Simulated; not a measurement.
# MoH5: from a guess to a relaxed structure, part 3 of 4

Where does this trial cell of MoH5 go when cell and atoms are let free?

DFT PBE, scalar-relativistic, plane waves, PAW. Earlier steps stand in the parts before.

## 4. Spin check on a coarse mesh

Input file input.yaml:

```yaml
crystal:
  lattice:
    - [-1.8677828688, 1.8677828688, 2.7799378812]
    - [1.8677828688, -1.8677828688, 2.7799378812]
    - [1.8677828688, 1.8677828688, -2.7799378812]
  atoms:
    - { symbol: H, position: [0.6747034987, 0.6747034987, 0.0] }
    - { symbol: H, position: [0.3252965013, 0.3252965013, 0.0] }
    - { symbol: H, position: [0.5, 0.5, 0.0] }
    - { symbol: H, position: [0.5, 0.0, 0.5] }
    - { symbol: H, position: [0.0, 0.5, 0.5] }
    - { symbol: Mo, position: [0.0, 0.0, 0.0], spin: 1.0 }
basis:
  ecutwfc: 420
kpoints:
  mp_grid: { grid: [6, 6, 6] }
hamiltonian:
  xc: pbe
scf:
  occupations: { method: gaussian, width: 0.1 }
  lower_state_search: "off"
output:
  forces: true
  stress: true
  eigenvalues: true
  populations: true
magnetization:
  spin_polarized: true
```

Run with:

```console
$ dft run input.yaml --threads 1 --pin off --max-ram 2560MiB --backend cpu --events-out ev --progress --plain --runs-dir out
```

Output, shortened:

```text
[...]
SCF converged after 19 iterations
Magnetization: 2.7242 μB (10.8621 up, 8.1379 down)
Absolute magnetization: 2.7629 μB (∫|ρ↑−ρ↓|, with the PAW one-centre terms)
Spin contamination: 0.0216 ħ² per cell (⟨S²⟩ above its minimum at these occupations)
[...]
  k-point 0 ↑: bands = ["-53.0526", "-27.2110", "-27.2110", "-27.1958", "-2.7745", "3.4793", "4.7780", "7.0371", "7.0371", "7.7906", "8.0311", "9.4501", "16.7935", "16.7935", "17.2087", "17.4025"]
[...]
--- Löwdin populations: 6 sites ---
  site symbol       q [e]    m [muB]
     0      H      1.1065    -0.0016
     1      H      1.1065    -0.0016
     2      H      0.8601     0.0100
     3      H      1.2407    -0.0211
     4      H      1.2407    -0.0211
     5     Mo     13.3871     2.7514
  spilling = 0.003073 (of n_electrons = 19.000000)
```

It took 5.6 s on 1 thread of Arm Neoverse V1, shared host; peak memory 0.29 GiB.

Per atom:

```csv
atom,moment in the atom's sphere (μB),Löwdin electrons
H1,0.00,1.11
H2,0.00,1.11
H3,0.00,0.86
H4,0.02,1.24
H5,0.02,1.24
Mo6,1.16,13.39
```

The same cell is solved with trial moments on Mo. The largest site moment that stays is 1.16 μB and the cell's total 2.72 μB. The workflow keeps spin only above 0.25 μB on a site, so spin is kept from here on.

## 5. Final relaxation

The end of the coarse run is made exact in the group found at a tolerance of 0.06 Å and reduced to its primitive cell.

Edit input.yaml of step 4 so:

```diff
@@ -11,3 +11,3 @@
     - { symbol: H, position: [0.0, 0.5, 0.5] }
-    - { symbol: Mo, position: [0.0, 0.0, 0.0], spin: 1.0 }
+    - { symbol: Mo, position: [0.0, 0.0, 0.0], spin: 1.28 }
 basis:
@@ -15,3 +15,3 @@
 kpoints:
-  mp_grid: { grid: [6, 6, 6] }
+  mp_grid: { grid: [14, 14, 14] }
 hamiltonian:
@@ -20,3 +20,2 @@
   occupations: { method: gaussian, width: 0.1 }
-  lower_state_search: "off"
 output:
@@ -26,3 +25,12 @@
   populations: true
+  write_density: true
+  write_potential: true
+  elf: true
+  volumetric_format: npy
 magnetization:
   spin_polarized: true
+relax:
+  adjacent_minimum: "off"
+  f_tol: 0.01
+  max_steps: 80
+  cell: { stress_tol: 0.05 }
```

Run with:

```console
$ dft run input.yaml --threads 1 --pin off --max-ram 2560MiB --backend cpu --events-out ev --progress --plain --runs-dir out
```

Output:

```text
Warning: RAYON_NUM_THREADS=1 ignored (pool sized by the plan → 1); use --threads N
[... 9 set-up lines as earlier in the session ...]
Crystal: 6 atoms, lattice volume = 38.793 Å³
Basis set: ecut = 420 eV, 757 PW (Γ), exchange–correlation on 54×54×54 points (8 copies of the dense FFT grid, shifted against one another)
Bands: 17, of which v1, the nominal top of the filled ones, is band 10 counted from 1 (9 counted from 0)
[... 1 set-up line as earlier in the session ...]
Space group: I4/mmm (ITA 139), of the structure as read, at distance tolerance 3.4e-5 Å
Magnetic group: BNS 139.531 (UNI 1191), of the structure as read, at distance tolerance 3.4e-5 Å
k-points: 244 of 2744
[... 5 set-up lines as earlier in the session ...]
Initial density: superposition of atomic densities (chi_scale 0.1, normalization cell)
Starting moments: Σ|m| = 1.28 μB on 1 of 6 sites
[... 2 set-up lines as earlier in the session ...]
SCF iter   1: F=—  HF=-5031.909665 eV  |F-HF|=—  |Δ(HF+E_count)|=         —  Δρ=6.13e-2 (↑6.13e-2 ↓5.81e-2)  dr2=6.55e0  dr2_m=2.25e-2  M=1.170 μB ∫|m|=1.175 μB  β_m=0.30  ethr=3.10e-3  ⟨swp⟩=5.0  Hψ=42402  notcnv=0  defer=6
Mixer restart at iter 1: flushing history
preconditioner: auto → Kerker (q_TF=auto, 2.422 Å⁻¹)  [metal: Δε(μ)=0.000 eV  Ē_g=10.595 eV  σ=0.100 eV  W_gap=0.00  n_scr=14 (ndim 8)  ℏωp=19.8 eV  f_vac=0.000  D(μ)=2.66/eV (n_scr^D=26)]
spin=Collinear: Kerker preconditioning applied to the charge; magnetization (m = ρ↑ − ρ↓) channel mixes plain (no charge-response kernel on spin).
SCF iter   2: F=—  HF=-5031.115656 eV  |F-HF|=—  |Δ(HF+E_count)|=   7.94e-1  Δρ=4.19e-2 (↑4.19e-2 ↓4.14e-2)  dr2=3.17e0  dr2_m=1.34e-2  M=1.182 μB ∫|m|=1.186 μB  β_m=0.63  ethr=3.10e-3  ⟨swp⟩=2.8  Hψ=18200  notcnv=0  defer=972
SCF iter   3: F=—  HF=-5030.162517 eV  |F-HF|=—  |Δ(HF+E_count)|=   9.53e-1  Δρ=9.47e-3 (↑9.47e-3 ↓6.01e-3)  dr2=5.14e-2  dr2_m=6.39e-3  M=1.289 μB ∫|m|=1.290 μB  β_m=0.82  ethr=3.10e-3  ⟨swp⟩=3.0  Hψ=17102  notcnv=0  defer=968
SCF iter   4: F=—  HF=-5030.657654 eV  |F-HF|=—  |Δ(HF+E_count)|=         —  Δρ=3.86e-2 (↑3.86e-2 ↓3.48e-2)  dr2=2.00e-2  dr2_m=4.73e-1  M=2.595 μB ∫|m|=2.606 μB  β_m=1.00  ethr=2.70e-4  ⟨swp⟩=2.1  Hψ=19112  notcnv=0  defer=950
Mixer restart at iter 4: flushing history
SCF iter   5: F=—  HF=-5030.432392 eV  |F-HF|=—  |Δ(HF+E_count)|=   2.25e-1  Δρ=4.96e-3 (↑4.96e-3 ↓2.89e-3)  dr2=9.11e-3  dr2_m=4.51e-3  M=2.698 μB ∫|m|=2.727 μB  β_m=0.82  ethr=2.63e-4  ⟨swp⟩=2.0  Hψ=15646  notcnv=0  defer=950
SCF iter   6: F=—  HF=-5030.436488 eV  |F-HF|=—  |Δ(HF+E_count)|=   4.10e-3  Δρ=1.99e-3 (↑1.99e-3 ↓1.38e-3)  dr2=1.73e-3  dr2_m=7.28e-4  M=2.725 μB ∫|m|=2.760 μB  β_m=0.91  ethr=4.79e-5  ⟨swp⟩=2.4  Hψ=13671  notcnv=0  defer=941
SCF iter   7: F=—  HF=-5030.436944 eV  |F-HF|=—  |Δ(HF+E_count)|=   4.56e-4  Δρ=3.34e-4 (↑2.37e-4 ↓3.34e-4)  dr2=1.15e-4  dr2_m=5.04e-6  M=2.740 μB ∫|m|=2.780 μB  β_m=0.95  ethr=9.08e-6  ⟨swp⟩=2.2  Hψ=11093  notcnv=0  defer=953
SCF iter   8: F=—  HF=-5030.437011 eV  |F-HF|=—  |Δ(HF+E_count)|=   6.71e-5  Δρ=7.77e-5 (↑7.51e-5 ↓7.77e-5)  dr2=8.49e-6  dr2_m=2.95e-7  M=2.741 μB ∫|m|=2.782 μB  β_m=0.98  ethr=6.04e-7  ⟨swp⟩=2.5  Hψ=11971  notcnv=0  defer=953
SCF iter   9: F=—  HF=-5030.437013 eV  |F-HF|=—  |Δ(HF+E_count)|=   2.00e-6  Δρ=2.27e-5 (↑1.92e-5 ↓2.27e-5)  dr2=6.68e-7  dr2_m=9.45e-9  M=2.742 μB ∫|m|=2.782 μB  β_m=0.99  ethr=4.47e-8  ⟨swp⟩=2.2  Hψ=10935  notcnv=0  defer=953
SCF iter  10: F=—  HF=-5030.437014 eV  |F-HF|=—  |Δ(HF+E_count)|=   2.39e-7  Δρ=1.30e-5 (↑1.30e-5 ↓5.69e-6)  dr2=7.60e-8  dr2_m=1.99e-8  M=2.742 μB ∫|m|=2.782 μB  β_m=0.99  ethr=3.52e-9  ⟨swp⟩=2.5  Hψ=11988  notcnv=0  defer=953
SCF iter  11: F=—  HF=-5030.437014 eV  |F-HF|=—  |Δ(HF+E_count)|=   4.45e-8  Δρ=8.97e-7 (↑8.97e-7 ↓8.28e-7)  dr2=6.72e-10  dr2_m=7.56e-11  M=2.742 μB ∫|m|=2.782 μB  β_m=1.00  ethr=4.00e-10  ⟨swp⟩=2.3  Hψ=12075  notcnv=0  defer=953
SCF iter  12: F=-5030.437014 eV  HF=-5030.437014 eV  |F-HF|=1.36e-11  |Δ(HF+E_count)|=  6.03e-10  Δρ=3.83e-7 (↑3.83e-7 ↓2.32e-7)  dr2=1.23e-10  dr2_m=8.92e-12  M=2.742 μB ∫|m|=2.782 μB  ethr=3.54e-12  ⟨swp⟩=10.2  Hψ=46893  notcnv=0
SCF 1 converged in 12 iterations: F = -5030.437014 eV  dr2 = 1.23e-10
relax step   1: F+E_penalty+E_count = -5030.43701358 eV  Δ(F+E_penalty+E_count) = +0.000e0 eV  max|allowed force component| = 3.562e-1 eV/Å  Δτ_max = 0.0000 Å  P = +9.412 GPa  Ω = 38.793 Å³  (12 SCF iters, dr2 threshold 1.00e-7 eV, accepted)
[... 21 lines left out ...]
relax step   2: F+E_penalty+E_count = -5030.55616784 eV  Δ(F+E_penalty+E_count) = -1.192e-1 eV  max|allowed force component| = 4.141e-2 eV/Å  Δτ_max = 0.0216 Å  P = -1.436 GPa  Ω = 44.137 Å³  energy of the carried Pulay correction = -8.903e-3 eV  (10 SCF iters, dr2 threshold 6.00e-7 eV, accepted)
[... 12 lines left out ...]
relax step   3: F+E_penalty+E_count = -5030.56122093 eV  Δ(F+E_penalty+E_count) = -5.053e-3 eV  max|allowed force component| = 1.319e-2 eV/Å  Δτ_max = 0.0016 Å  P = -0.175 GPa  Ω = 43.402 Å³  energy of the carried Pulay correction = -7.748e-3 eV  (7 SCF iters, dr2 threshold 6.00e-7 eV, accepted)
[... 10 lines left out ...]
relax step   4: F+E_penalty+E_count = -5030.56145561 eV  Δ(F+E_penalty+E_count) = -2.347e-4 eV  max|allowed force component| = 1.050e-3 eV/Å  Δτ_max = 0.0008 Å  P = +0.006 GPa  Ω = 43.310 Å³  energy of the carried Pulay correction = -7.601e-3 eV  (6 SCF iters, dr2 threshold 3.34e-7 eV, accepted)
[... 11 lines left out ...]
relax step   5: F+E_penalty+E_count = -5030.57123611 eV  Δ(F+E_penalty+E_count) = -9.780e-3 eV  max|allowed force component| = 3.425e-3 eV/Å  Δτ_max = 0.0000 Å  P = +0.151 GPa  Ω = 43.310 Å³  stress off target by 1.94e-1 GPa  SCF on the basis re-selected at this cell (its energy is not comparable with the rows above)  (7 SCF iters)
[... 11 lines left out ...]
relax step   6: F+E_penalty+E_count = -5030.57113811 eV  Δ(F+E_penalty+E_count) = +9.800e-5 eV  max|allowed force component| = 1.903e-3 eV/Å  Δτ_max = 0.0002 Å  P = +0.006 GPa  Ω = 43.406 Å³  energy of the carried Pulay correction = -1.568e-4 eV  (6 SCF iters, dr2 threshold 9.36e-8 eV, accepted)
[... 8 lines left out ...]
relax step   7: F+E_penalty+E_count = -5030.57130350 eV  Δ(F+E_penalty+E_count) = -1.654e-4 eV  max|allowed force component| = 1.877e-3 eV/Å  Δτ_max = 0.0000 Å  P = +0.007 GPa  Ω = 43.406 Å³  stress off target by 1.36e-2 GPa  SCF on the basis re-selected at this cell (its energy is not comparable with the rows above)  (5 SCF iters)
basis re-selected at this cell: Δ(F+E_penalty+E_count) = -1.654e-4 eV, ΔP = +0.001 GPa vs the last step (what re-selecting the basis moved, of the pressure what is left beyond the Pulay correction that the steps carried, after the strain that the cell walked since its last selection, with what the two solves' SCF thresholds leave and, on support functions, any second-order correction that the steps lacked; it is no measure of the basis error at this ecutwfc). This SCF's stress stands 1.36e-2 GPa from its target on what of the cell is left free (relax.cell.stress_tol is 5.00e-2 GPa) and its largest allowed force component is 1.88e-3 eV/Å (relax.f_tol is 1.00e-2 eV/Å): within both
SCF converged after 5 iterations
Magnetization: 2.9345 μB (10.9672 up, 8.0328 down)
Absolute magnetization: 3.0270 μB (∫|ρ↑−ρ↓|, with the PAW one-centre terms)
Spin contamination: 0.0262 ħ² per cell (⟨S²⟩ above its minimum at these occupations)
Per-site moments (μB) at R_I (Å): [(-0.0009661171187336225, 0.4006391385151593), (-0.0009661171187336029, 0.4006391385151595), (0.004142729743060745, 0.4006391385151593), (0.0015944290580169882, 0.804840904394719), (0.0015944290580171387, 0.804840904394719), (1.3638593109294896, 0.7751703715963139)]
Free energy (F): -5030.571303 eV
Harris-Foulkes:  -5030.571303 eV  (|F-HF|=3.37e-11)
Internal energy: -5030.568447 eV  (E = F + TS)
E sigma→0 (E₀):  -5030.569875 eV
Entropy (-TS):   -0.002857 eV (-0.476 meV/atom)
Fermi energy:    7.067999 eV
--- Per-component energies (eV) ---
  E_band       = -237.055400
  E_kinetic    = 506.128237
  E_local      = -1386.910969  (includes V_loc(G=0)·N_el)
  E_nonlocal   = 153.070568
  E_hartree    = 461.341162
  E_xc         = -226.033304
  E_vxc        = -283.832606  (∫ρ·V_xc dr)
  E_paw        = -3204.744078  (= ΣΔE_a)
  E_vpaw       = -148.187315  (= ΣTr[D̂ρ^β])
  E_aug_tail   = -0.005855  (compensation charges beyond the density's cutoff)
  E_ewald      = -1333.414209
  E_smearing   = -0.002857  (= −TS)
  E_closure    = 0.000000  (closes the sum)
  Σ components = -5030.571303   (vs F -5030.571303, Δ=0.00e0)
--- Forces (eV/Å), atoms counted from 1 ---
  atom   1  H      0.00000000     0.00000000    -0.00187671
  atom   2  H      0.00000000     0.00000000     0.00187671
  atom   3  H     -0.00000000     0.00000000     0.00000000
  atom   4  H     -0.00000000     0.00000000     0.00000000
  atom   5  H      0.00000000     0.00000000     0.00000000
  atom   6  Mo     0.00000000     0.00000000     0.00000000
  max |Σ_I F_I| component: 8.67e-19 eV/Å
--- Stress (GPa, compression-positive) ---
        0.004280       0.000000      -0.000000
        0.000000       0.004280       0.000000
        0.000000       0.000000       0.013592
  P = ⅓ Tr σ = 0.0074 GPa (0.074 kbar)
--- Band table (eV; the first three rows and the last of 488) ---
  k-point 0 ↑: bands = ["-54.5872", "-28.7301", "-28.7301", "-28.7252", "-3.3781", "2.6444", "3.6309", "5.6572", "5.6572", "6.2670", "6.6925", "7.7589", "14.5377", "15.0756", "15.0756", "15.8925", "17.7438"]
  k-point 1 ↑: bands = ["-54.5870", "-28.7326", "-28.7316", "-28.7259", "-3.2946", "2.7092", "3.5995", "5.5561", "5.6000", "6.2084", "6.8175", "7.6999", "13.5827", "15.3426", "15.8638", "15.9280", "17.4726"]
  k-point 2 ↑: bands = ["-54.5865", "-28.7394", "-28.7358", "-28.7278", "-3.0568", "2.9036", "3.4947", "5.3759", "5.4452", "6.0620", "7.0459", "7.6398", "12.2856", "15.1690", "16.0186", "16.7876", "17.6064"]
  k-point 243 ↓: bands = ["-52.9051", "-26.8942", "-26.8665", "-26.8665", "-1.9122", "2.2600", "3.6719", "5.1524", "8.9088", "9.2469", "9.4071", "9.4071", "11.9744", "11.9744", "14.8362", "16.9357", "20.3210"]
--- Relaxed structure (5 steps of the walk, 5 accepted, 2 SCFs on fresh bases) ---
  F+E_penalty+E_count = -5030.57130350 eV   max|allowed force component| = 1.877e-3 eV/Å   (the final SCF, on the basis selected at the relaxed cell)
  cell:  # Å, volume = 43.4055 Å³
    - [-1.9511294651993192, 1.9511294651993192, 2.8504472972399353]
    - [1.9511294651993192, -1.9511294651993192, 2.8504472972399353]
    - [1.9511294651993192, 1.9511294651993192, -2.8504472972399353]
  atoms:
    - { symbol: H, position: [0.6703673660868656, 0.6703673660868656, -5.232428715816721e-35] }
    - { symbol: H, position: [0.32963263391313413, 0.32963263391313413, -5.569989596042473e-35] }
    - { symbol: H, position: [0.49999999999999994, 0.49999999999999994, 2.0595623684817106e-34] }
    - { symbol: H, position: [0.5000000000000001, -3.185077552215972e-19, 0.5000000000000001] }
    - { symbol: H, position: [-3.1850775522159716e-19, 0.5000000000000001, 0.5000000000000001] }
    - { symbol: Mo, position: [-3.1850775522159696e-19, -3.18507755221597e-19, -3.2086240607086e-35] }
--- Löwdin populations: 6 sites ---
  site symbol       q [e]    m [muB]
     0      H      1.1230    -0.0063
     1      H      1.1230    -0.0063
     2      H      0.8714     0.0106
     3      H      1.2508    -0.0426
     4      H      1.2508    -0.0426
     5     Mo     13.3232     3.0132
  spilling = 0.003045 (of n_electrons = 19.000000)
```

Wall time 2.9 min (1 thread of Arm Neoverse V1, shared host); peak memory 0.56 GiB.

Relaxation path:

```csv
step,E - E(step 1) (eV/cell),largest force component (eV/Å),pressure (GPa),volume (Å³)
1,0.0000,0.3562,9.41,38.79
2,-0.1192,0.0414,-1.44,44.14
3,-0.1242,0.0132,-0.17,43.40
4,-0.1244,0.0010,0.01,43.31
5,-0.1342,0.0034,0.15,43.31
6,-0.1341,0.0019,0.01,43.41
7,-0.1343,0.0019,0.01,43.41
```

Step 1 is the start. Steps 5, 7 each repeat the geometry before them on a plane-wave basis chosen anew, so the energy can jump there without any move.

Lengths and angles in the start's conventional setting:

|  | before | after | change |
| --- | --- | --- | --- |
| a (Å) | 3.736 | 3.902 | +4.5 % |
| b (Å) | 3.736 | 3.902 | +4.5 % |
| c (Å) | 5.560 | 5.701 | +2.5 % |
| volume (Å³/atom) | 6.47 | 7.23 | +11.9 % |
| shortest distance (Å) | 0.971 | 0.971 | 0.0 % |
| space group (0.01 Å) | I4/mmm | I4/mmm | same |


Forces and stress were held to the start's 16 operations: a distortion of lower symmetry was not tested.

Per atom:

```csv
atom,moment in the atom's sphere (μB),Löwdin electrons
H1,0.00,1.12
H2,0.00,1.12
H3,0.00,0.87
H4,0.00,1.25
H5,0.00,1.25
Mo6,1.36,13.32
```

Axes a, b and c in the maps are those of this run's conventional cell (a, b, c = 3.902, 3.902, 5.701 Å).

Density in a lattice plane of the grid's cell (edges 3.90 and 5.70 Å, at 0.000 of the third edge), which holds H and Mo.

Values in e/Å³, 12 rows by 8 columns:
```
5.10 2.90 0.42 0.33 0.54 0.33 0.42 2.90
0.92 0.52 0.16 0.11 0.12 0.11 0.16 0.52
0.66 0.33 0.10 0.06 0.05 0.06 0.10 0.33
1.79 0.50 0.11 0.09 0.12 0.09 0.11 0.50
0.98 0.40 0.13 0.26 0.54 0.26 0.13 0.40
1.67 0.43 0.15 0.52 1.90 0.52 0.15 0.43
0.98 0.40 0.13 0.26 0.54 0.26 0.13 0.40
1.79 0.50 0.11 0.09 0.12 0.09 0.11 0.50
0.66 0.33 0.10 0.06 0.05 0.06 0.10 0.33
0.92 0.52 0.16 0.11 0.12 0.11 0.16 0.52
5.10 2.90 0.42 0.33 0.54 0.33 0.42 2.90
6.33 4.91 0.67 0.64 1.90 0.64 0.67 4.91
```
Columns run along the first of these edges and rows up along the second, over one cell in 8 and 12 even steps from the bottom left corner. Atoms in the plane (fractional): H at (0.00, 0.67), H at (0.00, 0.33), H at (0.00, 0.50), H at (0.50, 0.50), H at (0.50, 0.00), Mo at (0.00, 0.00).

ELF in the same plane.

Ten even steps from '0' (0.06) to '9' (1.00):
```
5664138999831466
6663126999621366
3321113565311123
3221000111000122
9863100000001368
9995100111001599
9995002565200599
9973026999620379
9962048999840269
9961059999950169
9962048999840269
9973026999620379
9995002565200599
9995100111001599
9863100000001368
3221000111000122
3321113565311123
6663126999621366
5664138999831466
2465138999831564
```
Columns run along the first of these edges and rows up along the second, over one cell in 16 and 20 even steps from the bottom left corner. Atoms in the plane (fractional): H at (0.00, 0.67), H at (0.00, 0.33), H at (0.00, 0.50), H at (0.50, 0.50), H at (0.50, 0.00), Mo at (0.00, 0.00).

Both are smooth fields of the valence electrons: close to the nuclei they are not physical.

Spin density (up less down) in a lattice plane of the grid's cell (edges 3.90 and 5.70 Å, at 0.000 of the third edge), which holds H and Mo.

Ten even steps from ' ' (-0.08 e/Å³) to '@' (0.67 e/Å³):
```
##%%%%==::....      ....::==%%%%
==**##++::......  ......::++##**
::------::..............::------
....::::..................::::..
................................
................................
    ..........................  
................  ..............
............          ..........
............          ..........
............          ..........
................  ..............
    ..........................  
................................
................................
....::::..................::::..
::------::..............::------
==**##++::......  ......::++##**
##%%%%==::....      ....::==%%%%
@@%%++::....          ....::++%%
```
Columns run along the first of these edges and rows up along the second, over one cell in 16 and 20 even steps from the bottom left corner. Atoms in the plane (fractional): H at (0.00, 0.67), H at (0.00, 0.33), H at (0.00, 0.50), H at (0.50, 0.50), H at (0.50, 0.00), Mo at (0.00, 0.00).

The highest ELF values outside the cores: 1.00 at H.

## 6. The same system, input altered

Input file input.yaml:

```yaml
crystal:
  lattice:
    - [-1.9511294652, 1.9511294652, 2.8504472972]
    - [1.9511294652, -1.9511294652, 2.8504472972]
    - [1.9511294652, 1.9511294652, -2.8504472972]
  atoms:
    - { symbol: H, position: [0.6703673661, 0.6703673661, 0.0] }
    - { symbol: H, position: [0.3296326339, 0.3296326339, 0.0] }
    - { symbol: H, position: [0.5, 0.5, 0.0] }
    - { symbol: H, position: [0.5, 0.0, 0.5] }
    - { symbol: H, position: [0.0, 0.5, 0.5] }
    - { symbol: Mo, position: [0.0, 0.0, 0.0], spin: 1.28 }
basis:
  ecutwfc: 420
kpoints:
  mp_grid: { grid: [14, 14, 14] }
hamiltonian:
  xc: pbe
  hubbard: { sites: [{ species: Mo, l: d, u_eff: 40.0 }] }
scf:
  occupations: { method: gaussian, width: 0.1 }
  max_iter: 50
output:
  forces: true
  eigenvalues: true
  stress: true
magnetization:
  spin_polarized: true
```

Run with:

```console
$ dft run input.yaml --threads 1 --pin off --max-ram 2560MiB --backend cpu --events-out ev --progress --plain --runs-dir out
```

Output, shortened:

```text
Warning: RAYON_NUM_THREADS=1 ignored (pool sized by the plan → 1); use --threads N
H: projections on atomic orbitals take those of the free atom 1s1, of charge +0.00 (hamiltonian.pseudopotentials.projection_atoms); the dataset's partial waves leave at most 1.2e-11 of an orbital's norm unspanned inside its sphere
[...]
--- Stress (GPa, compression-positive) ---
       43.280678       0.000000      -0.000000
        0.000000      43.280678      -0.000000
       -0.000000      -0.000000      33.633149
  P = ⅓ Tr σ = 40.0648 GPa (400.648 kbar)
--- Band table (eV; the first three rows and the last of 488) ---
  k-point 0 ↑: bands = ["-52.1026", "-26.6037", "-26.4995", "-26.4995", "-13.0573", "-13.0573", "-12.2089", "-11.8295", "-11.3943", "-3.4270", "6.5751", "6.7094", "12.3228", "15.0743", "15.0743", "15.6526", "17.0041"]
[...]
Occupation matrices written to <dir>
```

Wall time 39 s (1 thread of Arm Neoverse V1, shared host); peak memory 0.58 GiB.

## 7. A look at that input

The run converged and reported no error, with warnings (filled band counts differ across k points). It gives a pressure of 40 GPa and a largest force of 2.5 eV/Å, far from the sound run.

Look at the input: hamiltonian.hubbard.sites is [{species: Mo, l: d, u_eff: 40.0}]. The U is far outside the few eV that correlated shells need; it reshapes the shell's occupations.

To undo it: delete hamiltonian.hubbard.sites.

```csv
run,ending,energy change,pressure (GPa),gap (eV),abs. moment (μB),force (eV/Å),cycles,time
step 5,converged,0,0.0,0.00,3.03,0.00,-,2.9 min
altered,converged,+1.71 eV/atom (U changed: no physical gain or loss),40.1,0.00,5.21,2.49,14,39 s
```

Changing the Hubbard U moves the energy by +1.71 eV/atom, and the pressure goes from 0.0 to 40.1 GPa, the absolute moment goes from 3.03 to 5.21 μB and the largest force goes from 0.00 to 2.49 eV/Å. The U term adds an energy of its own, so the shift says nothing about which run is better. U shifts the shell's levels, filled ones down and empty ones up and enlarges the moments.

(Part 3 of 4 ends here.)
